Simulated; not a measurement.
# C2S: one candidate of a structure search, part 2 of 3

The task: take a trial cell of C2S to zero force and stress.

DFT PBE, scalar-relativistic, plane waves, PAW. Earlier steps stand in the parts before.

## (3) Coarse relaxation

Contents of input.yaml:

```yaml
crystal:
  lattice:
    - [2.87425778, 0.0, 0.0]
    - [-1.43712889, 2.48918025, 0.0]
    - [0.0, 0.0, 11.33104601]
  atoms:
    - { symbol: C, position: [0.33333333, 0.66666667, 0.62099999] }
    - { symbol: C, position: [0.66666667, 0.33333333, 0.12099999] }
    - { symbol: C, position: [0.33333333, 0.66666667, 0.87900001] }
    - { symbol: C, position: [0.66666667, 0.33333333, 0.37900001] }
    - { symbol: S, position: [0.33333333, 0.66666667, 0.25] }
    - { symbol: S, position: [0.66666667, 0.33333333, 0.75] }
basis:
  ecutwfc: 420
kpoints:
  mp_grid: { grid: [9, 9, 2] }
hamiltonian:
  xc: pbe
scf:
  occupations: { method: gaussian, width: 0.1 }
  lower_state_search: "off"
output:
  forces: true
  stress: true
  eigenvalues: true
relax:
  adjacent_minimum: "off"
  f_tol: 0.04
  max_steps: 70
  cell: { stress_tol: 0.4 }
```

Command:

```bash
dft run input.yaml --threads 1 --pin off --max-ram 2048MiB --backend cpu --events-out ev --progress --plain --runs-dir out
```

What it wrote:

```text
Warning: RAYON_NUM_THREADS=1 ignored (pool sized by the plan → 1); use --threads N
Engine: dft, aarch64-unknown-linux-gnu
Pseudopotentials: kind: paw
Pseudopotential: C, paw, valence charge 4, recommended cutoff 420 eV (normal), C.paw
Pseudopotential: S, paw, valence charge 6, recommended cutoff 420 eV (normal), S.paw
Functional definition: PBE
  parameter kappa = 0.804
  parameter beta = 0.06672455060314922
  exchange = pbe_x(kappa = kappa, mu = beta*pi^2/3)
  correlation = pbe_c(beta = beta)
Crystal: 6 atoms, lattice volume = 81.068 Å³
Basis set: ecut = 420 eV, 1597 PW (Γ), exchange–correlation on 40×40×160 points (8 copies of the dense FFT grid, shifted against one another)
Bands: 20, of which v1, the nominal top of the filled ones, is band 14 counted from 1 (13 counted from 0)
Symmetry: 24 space group operations
Space group: P63/mmc (ITA 194), of the structure as read, at distance tolerance 4.3e-5 Å
k-points: 24 of 162
Non-local potential: C, projectors of the file, l = 0: 2, l = 1: 2, l = 2: 1
Non-local potential: S, projectors of the file, l = 0: 2, l = 1: 2, l = 2: 2
PAW form: soft (Blöchl's): semilocal exchange-correlation on the pseudo side does not see the compensation charge
PAW one-centre angular grid: C, 110 points (default); XC on 64 Gauss nodes
PAW one-centre angular grid: S, 110 points (default); XC on 64 Gauss nodes
Initial density: superposition of atomic densities (neutral atoms: chi_scale 0, normalization atom), corrected by the library's trained network
Initial wavefunctions: pseudopotential atomic-orbital guess
Functional: x = pbe(κ = 0.804, μ = 0.2195149727645171), c = pbe(β = 0.06672455060314922)
SCF iter   1: F=—  HF=-2787.454391 eV  |F-HF|=—  |Δ(HF+E_count)|=         —  Δρ=7.80e-3  dr2=6.97e-2  ethr=1.77e-3  ⟨swp⟩=6.1  Hψ=2390  notcnv=0
preconditioner: auto → none  [metal: Δε(μ)=0.063 eV  Ē_g=8.355 eV  σ=0.100 eV  W_gap=0.32  n_scr=8 (ndim 8)  ℏωp=21.8 eV  f_vac=0.000  D(μ)=5.59/eV (n_scr^D=66)  sad-step TF]
SCF iter   2: F=—  HF=-2787.447368 eV  |F-HF|=—  |Δ(HF+E_count)|=   7.02e-3  Δρ=4.31e-3  dr2=2.47e-2  ethr=2.49e-4  ⟨swp⟩=1.0  Hψ=672  notcnv=0
SCF iter   3: F=—  HF=-2787.444802 eV  |F-HF|=—  |Δ(HF+E_count)|=   2.57e-3  Δρ=6.90e-4  dr2=6.61e-4  ethr=8.82e-5  ⟨swp⟩=2.0  Hψ=632  notcnv=0
SCF iter   4: F=—  HF=-2787.444708 eV  |F-HF|=—  |Δ(HF+E_count)|=   9.43e-5  Δρ=1.41e-4  dr2=1.12e-5  ethr=2.36e-6  ⟨swp⟩=2.3  Hψ=752  notcnv=0
SCF iter   5: F=—  HF=-2787.444848 eV  |F-HF|=—  |Δ(HF+E_count)|=   1.40e-4  Δρ=4.72e-5  dr2=2.33e-6  ethr=3.99e-8  ⟨swp⟩=2.0  Hψ=785  notcnv=0
SCF iter   6: F=-2787.444847 eV  HF=-2787.444847 eV  |F-HF|=1.90e-9  |Δ(HF+E_count)|=   4.92e-7  Δρ=7.46e-6  dr2=4.15e-8  ethr=3.57e-10  ⟨swp⟩=5.9  Hψ=2367  notcnv=0
SCF 1 converged in 6 iterations: F = -2787.444847 eV  dr2 = 4.15e-8
relax step   1: F+E_penalty+E_count = -2787.44484740 eV  Δ(F+E_penalty+E_count) = +0.000e0 eV  max|allowed force component| = 2.071e0 eV/Å  Δτ_max = 0.0000 Å  P = -13.688 GPa  Ω = 81.068 Å³  (6 SCF iters, dr2 threshold 1.00e-7 eV, accepted)
Crystal: 6 atoms, lattice volume = 78.981 Å³
Basis set: ecut = 420 eV, 1549 PW (Γ), exchange–correlation on 40×40×160 points (8 copies of the dense FFT grid, shifted against one another)
Initial density: handed on by an earlier stage of this run
Initial wavefunctions: those handed on with the density
iter 1 solved again at ethr=1.86e-3 eV; its pass at ethr=3.10e-3 eV (dr2=5.22e-1 eV) is discarded
SCF iter   1: F=—  HF=-2788.605916 eV  |F-HF|=—  |Δ(HF+E_count)|=         —  Δρ=2.18e-2  dr2=5.22e-1  ethr=1.86e-3  ⟨swp⟩=1.0  Hψ=3306  notcnv=0
preconditioner: auto → none  [metal: Δε(μ)=0.038 eV  Ē_g=8.721 eV  σ=0.100 eV  W_gap=0.21  n_scr=6 (ndim 8)  ℏωp=22.1 eV  f_vac=0.000  D(μ)=4.43/eV (n_scr^D=52)]
SCF iter   2: F=—  HF=-2788.507531 eV  |F-HF|=—  |Δ(HF+E_count)|=   9.84e-2  Δρ=6.42e-3  dr2=4.93e-2  ethr=1.86e-3  ⟨swp⟩=2.1  Hψ=808  notcnv=0
SCF iter   3: F=—  HF=-2788.497286 eV  |F-HF|=—  |Δ(HF+E_count)|=   1.02e-2  Δρ=3.00e-3  dr2=3.95e-3  ethr=1.76e-4  ⟨swp⟩=2.1  Hψ=823  notcnv=0  defer=1
SCF iter   4: F=—  HF=-2788.496833 eV  |F-HF|=—  |Δ(HF+E_count)|=   4.53e-4  Δρ=9.51e-4  dr2=2.63e-4  ethr=1.41e-5  ⟨swp⟩=2.6  Hψ=714  notcnv=0  defer=1
SCF iter   5: F=—  HF=-2788.496929 eV  |F-HF|=—  |Δ(HF+E_count)|=   9.63e-5  Δρ=1.57e-4  dr2=6.45e-6  ethr=9.38e-7  ⟨swp⟩=2.4  Hψ=707  notcnv=0  defer=1
SCF iter   6: F=-2788.496932 eV  HF=-2788.496932 eV  |F-HF|=3.60e-8  |Δ(HF+E_count)|=   3.17e-6  Δρ=1.16e-5  dr2=4.24e-8  ethr=2.14e-9  ⟨swp⟩=7.8  Hψ=2432  notcnv=0
SCF 2 converged in 6 iterations: F = -2788.496932 eV  dr2 = 4.24e-8
relax step   2: F+E_penalty+E_count = -2788.49693241 eV  Δ(F+E_penalty+E_count) = -1.052e0 eV  max|allowed force component| = 1.373e0 eV/Å  Δτ_max = 0.0736 Å  P = -11.904 GPa  Ω = 78.981 Å³  energy of the carried Pulay correction = +2.688e-3 eV  (6 SCF iters, dr2 threshold 6.00e-7 eV, accepted)
Crystal: 6 atoms, lattice volume = 71.175 Å³
Basis set: ecut = 420 eV, 1415 PW (Γ), exchange–correlation on 40×40×160 points (8 copies of the dense FFT grid, shifted against one another)
iter 1 solved again at ethr=2.88e-3 eV; its pass at ethr=3.10e-3 eV (dr2=8.06e-1 eV) is discarded
SCF iter   1: F=—  HF=-2789.582675 eV  |F-HF|=—  |Δ(HF+E_count)|=         —  Δρ=3.31e-2  dr2=8.07e-1  ethr=2.88e-3  ⟨swp⟩=1.0  Hψ=3441  notcnv=0
preconditioner: auto → none  [metal: Δε(μ)=0.076 eV  Ē_g=9.739 eV  σ=0.100 eV  W_gap=0.38  n_scr=6 (ndim 8)  ℏωp=23.3 eV  f_vac=0.000  D(μ)=4.83/eV (n_scr^D=52)]
SCF iter   2: F=—  HF=-2789.396816 eV  |F-HF|=—  |Δ(HF+E_count)|=   1.86e-1  Δρ=8.45e-3  dr2=5.35e-2  ethr=2.88e-3  ⟨swp⟩=2.2  Hψ=860  notcnv=0  defer=2
SCF iter   3: F=—  HF=-2789.384224 eV  |F-HF|=—  |Δ(HF+E_count)|=   1.26e-2  Δρ=3.71e-3  dr2=9.38e-3  ethr=1.91e-4  ⟨swp⟩=2.2  Hψ=868  notcnv=0  defer=3
SCF iter   4: F=—  HF=-2789.382732 eV  |F-HF|=—  |Δ(HF+E_count)|=   1.49e-3  Δρ=1.04e-3  dr2=3.56e-4  ethr=3.35e-5  ⟨swp⟩=2.1  Hψ=655  notcnv=0  defer=3
SCF iter   5: F=—  HF=-2789.382810 eV  |F-HF|=—  |Δ(HF+E_count)|=   7.75e-5  Δρ=1.61e-4  dr2=7.07e-6  ethr=1.27e-6  ⟨swp⟩=2.2  Hψ=710  notcnv=0  defer=3
SCF iter   6: F=-2789.382816 eV  HF=-2789.382816 eV  |F-HF|=3.01e-8  |Δ(HF+E_count)|=   6.25e-6  Δρ=1.18e-5  dr2=4.89e-8  ethr=2.14e-9  ⟨swp⟩=9.2  Hψ=2642  notcnv=0
SCF 3 converged in 6 iterations: F = -2789.382816 eV  dr2 = 4.89e-8
relax step   3: F+E_penalty+E_count = -2789.38281581 eV  Δ(F+E_penalty+E_count) = -8.859e-1 eV  max|allowed force component| = 7.362e-1 eV/Å  Δτ_max = 0.0979 Å  P = -3.546 GPa  Ω = 71.175 Å³  energy of the carried Pulay correction = +1.339e-2 eV  (6 SCF iters, dr2 threshold 6.00e-7 eV, accepted)
[... from here on, the SCF cycles and remarks between the steps are left out ...]
relax step   4: F+E_penalty+E_count = -2789.44016096 eV  Δ(F+E_penalty+E_count) = -5.735e-2 eV  max|allowed force component| = 6.305e-1 eV/Å  Δτ_max = 0.1060 Å  P = +4.484 GPa  Ω = 68.084 Å³  energy of the carried Pulay correction = +1.794e-2 eV  (6 SCF iters, dr2 threshold 6.00e-7 eV, accepted)
relax step   5: F+E_penalty+E_count = -2789.57480342 eV  Δ(F+E_penalty+E_count) = -1.346e-1 eV  max|allowed force component| = 4.056e-1 eV/Å  Δτ_max = 0.1112 Å  P = -0.906 GPa  Ω = 66.699 Å³  energy of the carried Pulay correction = +2.004e-2 eV  (6 SCF iters, dr2 threshold 6.00e-7 eV, accepted)
relax step   6: F+E_penalty+E_count = -2789.72173627 eV  Δ(F+E_penalty+E_count) = -1.469e-1 eV  max|allowed force component| = 8.592e-2 eV/Å  Δτ_max = 0.1919 Å  P = -2.611 GPa  Ω = 61.571 Å³  energy of the carried Pulay correction = +2.818e-2 eV  (6 SCF iters, dr2 threshold 6.00e-7 eV, accepted)
relax step   7: F+E_penalty+E_count = -2789.82891337 eV  Δ(F+E_penalty+E_count) = -1.072e-1 eV  max|allowed force component| = 5.571e-1 eV/Å  Δτ_max = 0.0639 Å  P = +0.064 GPa  Ω = 57.717 Å³  energy of the carried Pulay correction = +3.469e-2 eV  (6 SCF iters, dr2 threshold 6.00e-7 eV, accepted)
relax step   8: F+E_penalty+E_count = -2790.12889694 eV  Δ(F+E_penalty+E_count) = -3.000e-1 eV  max|allowed force component| = 1.753e0 eV/Å  Δτ_max = 0.1817 Å  P = +4.901 GPa  Ω = 52.786 Å³  energy of the carried Pulay correction = +4.356e-2 eV  (6 SCF iters, dr2 threshold 6.00e-7 eV, accepted)
relax step   9: F+E_penalty+E_count = -2790.87038589 eV  Δ(F+E_penalty+E_count) = -7.415e-1 eV  max|allowed force component| = 1.447e0 eV/Å  Δτ_max = 0.1903 Å  P = +5.109 GPa  Ω = 50.363 Å³  energy of the carried Pulay correction = +4.817e-2 eV  (6 SCF iters, dr2 threshold 6.00e-7 eV, accepted)
relax step  10: F+E_penalty+E_count = -2792.11488395 eV  Δ(F+E_penalty+E_count) = -1.244e0 eV  max|allowed force component| = 3.462e0 eV/Å  Δτ_max = 0.1756 Å  P = -4.185 GPa  Ω = 52.194 Å³  energy of the carried Pulay correction = +4.467e-2 eV  (6 SCF iters, dr2 threshold 6.00e-7 eV, accepted)
relax step  11: F+E_penalty+E_count = -2794.00576345 eV  Δ(F+E_penalty+E_count) = -1.891e0 eV  max|allowed force component| = 3.321e0 eV/Å  Δτ_max = 0.1961 Å  P = +6.282 GPa  Ω = 50.011 Å³  energy of the carried Pulay correction = +4.885e-2 eV  (6 SCF iters, dr2 threshold 6.00e-7 eV, accepted)
relax step  12: F+E_penalty+E_count = -2796.94785244 eV  Δ(F+E_penalty+E_count) = -2.942e0 eV  max|allowed force component| = 3.426e0 eV/Å  Δτ_max = 0.1948 Å  P = +3.012 GPa  Ω = 51.272 Å³  energy of the carried Pulay correction = +4.642e-2 eV  (6 SCF iters, dr2 threshold 6.00e-7 eV, accepted)
relax step  13: F+E_penalty+E_count = -2799.82251568 eV  Δ(F+E_penalty+E_count) = -2.875e0 eV  max|allowed force component| = 3.684e0 eV/Å  Δτ_max = 0.2000 Å  P = +20.453 GPa  Ω = 49.954 Å³  energy of the carried Pulay correction = +4.896e-2 eV  (6 SCF iters, dr2 threshold 6.00e-7 eV, accepted)
relax step  14: F+E_penalty+E_count = -2802.64477802 eV  Δ(F+E_penalty+E_count) = -2.822e0 eV  max|allowed force component| = 1.865e0 eV/Å  Δτ_max = 0.1804 Å  P = +15.232 GPa  Ω = 51.950 Å³  energy of the carried Pulay correction = +4.513e-2 eV  (6 SCF iters, dr2 threshold 6.00e-7 eV, accepted)
relax step  15: F+E_penalty+E_count = -2803.46375138 eV  Δ(F+E_penalty+E_count) = -8.190e-1 eV  max|allowed force component| = 9.243e-1 eV/Å  Δτ_max = 0.1122 Å  P = +7.380 GPa  Ω = 54.155 Å³  energy of the carried Pulay correction = +4.104e-2 eV  (6 SCF iters, dr2 threshold 6.00e-7 eV, accepted)
relax step  16: F+E_penalty+E_count = -2804.04148319 eV  Δ(F+E_penalty+E_count) = -5.777e-1 eV  max|allowed force component| = 3.353e-1 eV/Å  Δτ_max = 0.0749 Å  P = +5.057 GPa  Ω = 57.151 Å³  energy of the carried Pulay correction = +3.567e-2 eV  (6 SCF iters, dr2 threshold 6.00e-7 eV, accepted)
relax step  17: F+E_penalty+E_count = -2804.58112393 eV  Δ(F+E_penalty+E_count) = -5.396e-1 eV  max|allowed force component| = 9.355e-2 eV/Å  Δτ_max = 0.0391 Å  P = +8.351 GPa  Ω = 58.895 Å³  energy of the carried Pulay correction = +3.266e-2 eV  (6 SCF iters, dr2 threshold 6.00e-7 eV, accepted)
relax step  18: F+E_penalty+E_count = -2804.96106988 eV  Δ(F+E_penalty+E_count) = -3.799e-1 eV  max|allowed force component| = 1.483e-1 eV/Å  Δτ_max = 0.0219 Å  P = +8.075 GPa  Ω = 61.282 Å³  energy of the carried Pulay correction = +2.865e-2 eV  (6 SCF iters, dr2 threshold 6.00e-7 eV, accepted)
relax step  19: F+E_penalty+E_count = -2805.25974233 eV  Δ(F+E_penalty+E_count) = -2.987e-1 eV  max|allowed force component| = 2.615e-2 eV/Å  Δτ_max = 0.0033 Å  P = +5.388 GPa  Ω = 64.219 Å³  energy of the carried Pulay correction = +2.390e-2 eV  (6 SCF iters, dr2 threshold 6.00e-7 eV, accepted)
relax step  20: F+E_penalty+E_count = -2805.45928434 eV  Δ(F+E_penalty+E_count) = -1.995e-1 eV  max|allowed force component| = 5.691e-2 eV/Å  Δτ_max = 0.0051 Å  P = +3.452 GPa  Ω = 67.191 Å³  energy of the carried Pulay correction = +1.929e-2 eV  (6 SCF iters, dr2 threshold 6.00e-7 eV, accepted)
relax step  21: F+E_penalty+E_count = -2805.56655449 eV  Δ(F+E_penalty+E_count) = -1.073e-1 eV  max|allowed force component| = 1.095e-2 eV/Å  Δτ_max = 0.0013 Å  P = +1.538 GPa  Ω = 70.281 Å³  energy of the carried Pulay correction = +1.469e-2 eV  (6 SCF iters, dr2 threshold 6.00e-7 eV, accepted)
relax step  22: F+E_penalty+E_count = -2805.60134559 eV  Δ(F+E_penalty+E_count) = -3.479e-2 eV  max|allowed force component| = 5.607e-3 eV/Å  Δτ_max = 0.0015 Å  P = -0.057 GPa  Ω = 73.379 Å³  energy of the carried Pulay correction = +1.026e-2 eV  (7 SCF iters, dr2 threshold 6.00e-7 eV, accepted)
relax step  23: F+E_penalty+E_count = -2805.68469466 eV  Δ(F+E_penalty+E_count) = -8.335e-2 eV  max|allowed force component| = 5.105e-3 eV/Å  Δτ_max = 0.0000 Å  P = +0.900 GPa  Ω = 73.379 Å³  stress off target by 3.34e0 GPa  SCF on the basis re-selected at this cell (its energy is not comparable with the rows above)  (6 SCF iters)
relax step  24: F+E_penalty+E_count = -2805.72841114 eV  Δ(F+E_penalty+E_count) = -4.372e-2 eV  max|allowed force component| = 6.451e-3 eV/Å  Δτ_max = 0.0009 Å  P = +0.577 GPa  Ω = 76.298 Å³  energy of the carried Pulay correction = -5.273e-3 eV  (7 SCF iters, dr2 threshold 6.00e-7 eV, accepted)
relax step  25: F+E_penalty+E_count = -2805.74968450 eV  Δ(F+E_penalty+E_count) = -2.127e-2 eV  max|allowed force component| = 3.201e-2 eV/Å  Δτ_max = 0.0015 Å  P = +0.301 GPa  Ω = 79.149 Å³  energy of the carried Pulay correction = -1.026e-2 eV  (6 SCF iters, dr2 threshold 6.00e-7 eV, accepted)
relax step  26: F+E_penalty+E_count = -2805.75199845 eV  Δ(F+E_penalty+E_count) = -2.314e-3 eV  max|allowed force component| = 1.005e-2 eV/Å  Δτ_max = 0.0007 Å  P = +0.022 GPa  Ω = 81.168 Å³  energy of the carried Pulay correction = -1.370e-2 eV  (6 SCF iters, dr2 threshold 6.00e-7 eV, accepted)
relax step  27: F+E_penalty+E_count = -2805.78861478 eV  Δ(F+E_penalty+E_count) = -3.662e-2 eV  max|allowed force component| = 1.020e-2 eV/Å  Δτ_max = 0.0000 Å  P = +0.524 GPa  Ω = 81.168 Å³  stress off target by 1.12e0 GPa  SCF on the basis re-selected at this cell (its energy is not comparable with the rows above)  (5 SCF iters)
relax step  28: F+E_penalty+E_count = -2805.79627832 eV  Δ(F+E_penalty+E_count) = -7.664e-3 eV  max|allowed force component| = 4.199e-3 eV/Å  Δτ_max = 0.0004 Å  P = +0.268 GPa  Ω = 83.312 Å³  energy of the carried Pulay correction = -3.893e-3 eV  (6 SCF iters, dr2 threshold 6.00e-7 eV, accepted)
relax step  29: F+E_penalty+E_count = -2805.79618146 eV  Δ(F+E_penalty+E_count) = +9.686e-5 eV  max|allowed force component| = 6.485e-3 eV/Å  Δτ_max = 0.0001 Å  P = +0.029 GPa  Ω = 86.087 Å³  energy of the carried Pulay correction = -9.928e-3 eV  (6 SCF iters, dr2 threshold 6.00e-7 eV, accepted)
iter 1 solved again at ethr=1.82e-7 eV; its pass at ethr=3.10e-3 eV (dr2=5.10e-5 eV) is discarded
SCF iter   1: F=—  HF=-2805.809813 eV  |F-HF|=—  |Δ(HF+E_count)|=         —  Δρ=3.75e-4  dr2=1.93e-5  ethr=1.82e-7  ⟨swp⟩=3.5  Hψ=3989  notcnv=0
preconditioner: auto → LDOS  [metal: Δε(μ)=0.085 eV  Ē_g=12.423 eV  σ=0.100 eV  W_gap=0.40  n_scr=10 (ndim 8)  ℏωp=21.2 eV  f_vac=0.124  D(μ)=3.86/eV (n_scr^D=14)  β→1.0]
SCF iter   2: F=—  HF=-2805.809969 eV  |F-HF|=—  |Δ(HF+E_count)|=   1.55e-4  Δρ=4.31e-5  dr2=1.18e-6  ethr=6.88e-8  ⟨swp⟩=2.0  Hψ=798  notcnv=0
SCF iter   3: F=—  HF=-2805.809968 eV  |F-HF|=—  |Δ(HF+E_count)|=   5.84e-7  Δρ=7.31e-6  dr2=3.03e-8  ethr=4.21e-9  ⟨swp⟩=2.0  Hψ=744  notcnv=0
SCF iter   4: F=-2805.809968 eV  HF=-2805.809968 eV  |F-HF|=1.12e-10  |Δ(HF+E_count)|=   7.77e-9  Δρ=8.87e-7  dr2=5.50e-10  ethr=1.37e-11  ⟨swp⟩=6.9  Hψ=2267  notcnv=0
SCF 30 converged in 4 iterations: F = -2805.809968 eV  dr2 = 5.50e-10
relax step  30: F+E_penalty+E_count = -2805.80996814 eV  Δ(F+E_penalty+E_count) = -1.379e-2 eV  max|allowed force component| = 6.437e-3 eV/Å  Δτ_max = 0.0000 Å  P = +0.100 GPa  Ω = 86.087 Å³  stress off target by 3.49e-1 GPa  SCF on the basis re-selected at this cell (its energy is not comparable with the rows above)  (4 SCF iters)
basis re-selected at this cell: Δ(F+E_penalty+E_count) = -1.379e-2 eV, ΔP = +0.071 GPa vs the last step (what re-selecting the basis moved, of the pressure what is left beyond the Pulay correction that the steps carried, after the strain that the cell walked since its last selection, with what the two solves' SCF thresholds leave and, on support functions, any second-order correction that the steps lacked; it is no measure of the basis error at this ecutwfc). This SCF's stress stands 3.49e-1 GPa from its target on what of the cell is left free (relax.cell.stress_tol is 4.00e-1 GPa) and its largest allowed force component is 6.44e-3 eV/Å (relax.f_tol is 4.00e-2 eV/Å): within both
SCF converged after 4 iterations
Free energy (F): -2805.809968 eV
Harris-Foulkes:  -2805.809968 eV  (|F-HF|=1.12e-10)
Internal energy: -2805.790695 eV  (E = F + TS)
E sigma→0 (E₀):  -2805.800332 eV
Entropy (-TS):   -0.019273 eV (-3.212 meV/atom)
Fermi energy:    4.848368 eV
--- Per-component energies (eV) ---
  E_band       = -85.847403
  E_kinetic    = 571.372205
  E_local      = -1224.679939  (includes V_loc(G=0)·N_el)
  E_nonlocal   = 167.462036
  E_hartree    = 423.237185
  E_xc         = -384.071624
  E_vxc        = -409.775664  (∫ρ·V_xc dr)
  E_paw        = -1597.386343  (= ΣΔE_a)
  E_vpaw       = -36.700178  (= ΣTr[D̂ρ^β])
  E_aug_tail   = 0.000031  (compensation charges beyond the density's cutoff)
  E_ewald      = -761.724246
  E_smearing   = -0.019273  (= −TS)
  E_closure    = 0.000000  (closes the sum)
  Σ components = -2805.809968   (vs F -2805.809968, Δ=0.00e0)
--- Forces (eV/Å), atoms counted from 1 ---
  atom   1  C     -0.00000000    -0.00000000     0.00643730
  atom   2  C      0.00000000     0.00000000     0.00643730
  atom   3  C     -0.00000000    -0.00000000    -0.00643730
  atom   4  C      0.00000000     0.00000000    -0.00643730
  atom   5  S      0.00000000    -0.00000000    -0.00000000
  atom   6  S     -0.00000000     0.00000000     0.00000000
  max |Σ_I F_I| component: 3.47e-18 eV/Å
--- Stress (GPa, compression-positive) ---
       -0.024395       0.000000       0.000000
       -0.000000      -0.024395       0.000000
        0.000000       0.000000       0.349382
  P = ⅓ Tr σ = 0.1002 GPa (1.002 kbar)
--- Band table (eV; the first three rows and the last of 24) ---
  k-point 0: bands = ["-14.3354", "-14.3350", "-12.1881", "-12.1868", "-2.4510", "-2.3892", "-0.1890", "-0.0579", "1.9598", "1.9598", "1.9602", "1.9602", "8.5000", "9.8032", "10.7836", "10.7970", "10.7970", "10.7970", "10.7970", "13.2327"]
  k-point 1: bands = ["-14.3352", "-14.3352", "-12.1874", "-12.1874", "-2.4210", "-2.4210", "-0.1232", "-0.1232", "1.9603", "1.9603", "1.9603", "1.9603", "8.9442", "8.9442", "10.7970", "10.7970", "10.7970", "10.7970", "12.1296", "12.1296"]
  k-point 2: bands = ["-14.0479", "-14.0475", "-11.8280", "-11.8268", "-2.1079", "-2.0473", "0.1427", "0.2703", "0.8539", "0.8540", "1.3989", "1.3993", "8.5637", "8.6918", "9.0851", "10.0700", "10.0700", "10.2762", "11.1225", "13.2983"]
  k-point 23: bands = ["-7.5209", "-7.5209", "-7.5208", "-7.5208", "-5.4042", "-5.4042", "-4.9482", "-4.9482", "-0.8581", "-0.8581", "-0.8578", "-0.8578", "4.9722", "4.9722", "5.0805", "5.0805", "5.3515", "5.3515", "13.2278", "13.2278"]
--- Relaxed structure (27 steps of the walk, 27 accepted, 3 SCFs on fresh bases) ---
  F+E_penalty+E_count = -2805.80996814 eV   max|allowed force component| = 6.437e-3 eV/Å   (the final SCF, on the basis selected at the relaxed cell)
  cell:  # Å, volume = 86.0872 Å³
    - [2.481124587005341, -3.777148062548457e-33, 0.0]
    - [-1.2405622935026706, 2.148716922300799, 0.0]
    - [0.0, 0.0, 16.14769852637392]
  atoms:
    - { symbol: C, position: [0.3333333333333333, 0.6666666666666666, 0.4999719358289529] }
    - { symbol: C, position: [0.6666666666666665, 0.3333333333333333, -2.806417104697932e-5] }
    - { symbol: C, position: [0.3333333333333333, 0.6666666666666666, 1.000028064171047] }
    - { symbol: C, position: [0.6666666666666665, 0.3333333333333333, 0.500028064171047] }
    - { symbol: S, position: [0.3333333333333333, 0.6666666666666666, 0.25] }
    - { symbol: S, position: [0.6666666666666665, 0.3333333333333333, 0.7499999999999999] }
```

It took 70 s on 1 thread of Arm Neoverse V2, shared host; peak memory 0.35 GiB.

Step by step:

| step | E - E(step 1) (eV/cell) | largest force component (eV/Å) | pressure (GPa) | volume (Å³) |
| --- | --- | --- | --- | --- |
| 1 | 0.0000 | 2.0708 | -13.69 | 81.07 |
| 2 | -1.0521 | 1.3732 | -11.90 | 78.98 |
| 3 | -1.9380 | 0.7362 | -3.55 | 71.17 |
| 4 | -1.9953 | 0.6305 | 4.48 | 68.08 |
| 5 | -2.1300 | 0.4056 | -0.91 | 66.70 |
| 6 | -2.2769 | 0.0859 | -2.61 | 61.57 |
| 7 | -2.3841 | 0.5571 | 0.06 | 57.72 |
| 8 | -2.6840 | 1.7527 | 4.90 | 52.79 |
| 9 | -3.4255 | 1.4470 | 5.11 | 50.36 |
| 10 | -4.6700 | 3.4616 | -4.19 | 52.19 |
| 11 | -6.5609 | 3.3205 | 6.28 | 50.01 |
| 12 | -9.5030 | 3.4257 | 3.01 | 51.27 |
| 13 | -12.3777 | 3.6839 | 20.45 | 49.95 |
| 14 | -15.1999 | 1.8650 | 15.23 | 51.95 |
| 15 | -16.0189 | 0.9243 | 7.38 | 54.15 |
| 16 | -16.5966 | 0.3353 | 5.06 | 57.15 |
| 17 | -17.1363 | 0.0935 | 8.35 | 58.89 |
| 18 | -17.5162 | 0.1483 | 8.08 | 61.28 |
| 19 | -17.8149 | 0.0262 | 5.39 | 64.22 |
| 20 | -18.0144 | 0.0569 | 3.45 | 67.19 |
| 21 | -18.1217 | 0.0109 | 1.54 | 70.28 |
| 22 | -18.1565 | 0.0056 | -0.06 | 73.38 |
| 23 | -18.2398 | 0.0051 | 0.90 | 73.38 |
| 24 | -18.2836 | 0.0065 | 0.58 | 76.30 |
| 25 | -18.3048 | 0.0320 | 0.30 | 79.15 |
| 26 | -18.3072 | 0.0101 | 0.02 | 81.17 |
| 27 | -18.3438 | 0.0102 | 0.52 | 81.17 |
| 28 | -18.3514 | 0.0042 | 0.27 | 83.31 |
| 29 | -18.3513 | 0.0065 | 0.03 | 86.09 |
| 30 | -18.3651 | 0.0064 | 0.10 | 86.09 |

Step 1 is the start. Steps 23, 27, 30 each repeat the geometry before them on a plane-wave basis chosen anew, so the energy can jump there without any move.

|  | before | after | change |
| --- | --- | --- | --- |
| a (Å) | 2.874 | 2.481 | -13.7 % |
| b (Å) | 2.874 | 2.481 | -13.7 % |
| c (Å) | 11.331 | 16.148 | +42.5 % |
| volume (Å³/atom) | 13.51 | 14.35 | +6.2 % |
| shortest distance (Å) | 2.211 | 1.432 | -35.2 % |
| space group (0.01 Å) | P6_3/mmc | P6_3/mmc | same |

Forces and stress were held to the start's 24 operations: a distortion of lower symmetry was not tested.

(Part 2 of 3 ends here.)
